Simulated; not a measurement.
What does this script print? It uses the program's Python interface.

Script `bde_c2h7alge.py`:
```python
"""X-H bond energies of C2H7AlGe without relaxation."""

import dft as az

BASIS = "cc-pVDZ"
XC = "r2scan0"


def total_energy(molecule, charge=0, unpaired=0):
    calc = molecule.calculation().basis(gaussian=BASIS).functional(XC)
    if charge:
        calc = calc.charge(charge)
    if unpaired:
        calc = calc.spin("collinear", total=unpaired)
    report = calc.run(threads=1, backend="cpu").report
    if report["published_state_doubts"]:
        print("  doubts:", report["published_state_doubts"])
    return report["free_energy_ev"]

GEOMETRY = """
C    -0.74180    1.20260   -0.24260
C    -0.61870   -0.25330   -0.04200
Al    0.39810   -0.74770    1.51060
Ge    1.05850   -0.94280   -0.90400
H     0.16460    1.79050   -0.11480
H    -1.14240    1.44900   -1.29200
H    -1.52420    1.63760    0.45870
H    -1.48930   -0.83510   -0.23930
H     0.71270   -0.88340    3.13180
H     2.18690    0.00310   -1.09940
H     1.06090   -2.47750   -1.14650
"""

def without(molecule, index):
    rest = az.Crystal.molecule()
    for i, site in enumerate(molecule.cartesian_sites):
        if i != index:
            rest = rest.atom(site.symbol, site.position_ang)
    return rest


def main() -> None:
    molecule = az.Crystal.molecule()
    for line in GEOMETRY.strip().splitlines():
        symbol, *xyz = line.split()
        molecule = molecule.atom(symbol, [float(v) for v in xyz])

    whole = total_energy(molecule, 0)
    hydrogen = total_energy(az.Crystal.molecule().atom("H", (0, 0, 0)), 0, 1)
    print(f"E(molecule) = {whole:.5f} eV, E(H) = {hydrogen:.5f} eV")
    for index in [6, 7, 8]:
        radical = total_energy(without(molecule, index), 0, 1)
        print(f"H{index}: homolysis {23.060548 * (radical + hydrogen - whole):.1f} kcal/mol")
        anion = total_energy(without(molecule, index), -1)
        print(f"H{index}: loss of a proton {23.060548 * (anion - whole):.1f} kcal/mol")


if __name__ == "__main__":
    main()
```

```console
$ python bde_c2h7alge.py
E(molecule) = -65296.63056 eV, E(H) = -13.58463 eV
H6: homolysis 101.2 kcal/mol
H6: loss of a proton 414.5 kcal/mol
H7: homolysis 92.9 kcal/mol
H7: loss of a proton 390.7 kcal/mol
H8: homolysis 63.3 kcal/mol
H8: loss of a proton 351.4 kcal/mol
```

What to keep in mind:
- The settings weren't tested for convergence.
- The geometry is a force-field or estimated start, not a minimum of this method, and the basis set is short of its limit. All parts are taken at fixed geometry, without zero-point energy.
- Anions want diffuse functions, which this basis lacks.
- Run time: 85 s on 1 thread of Intel(R) Xeon(R) Platinum 8488C (Sapphire Rapids), on a shared host, peak memory 0.44 GiB.
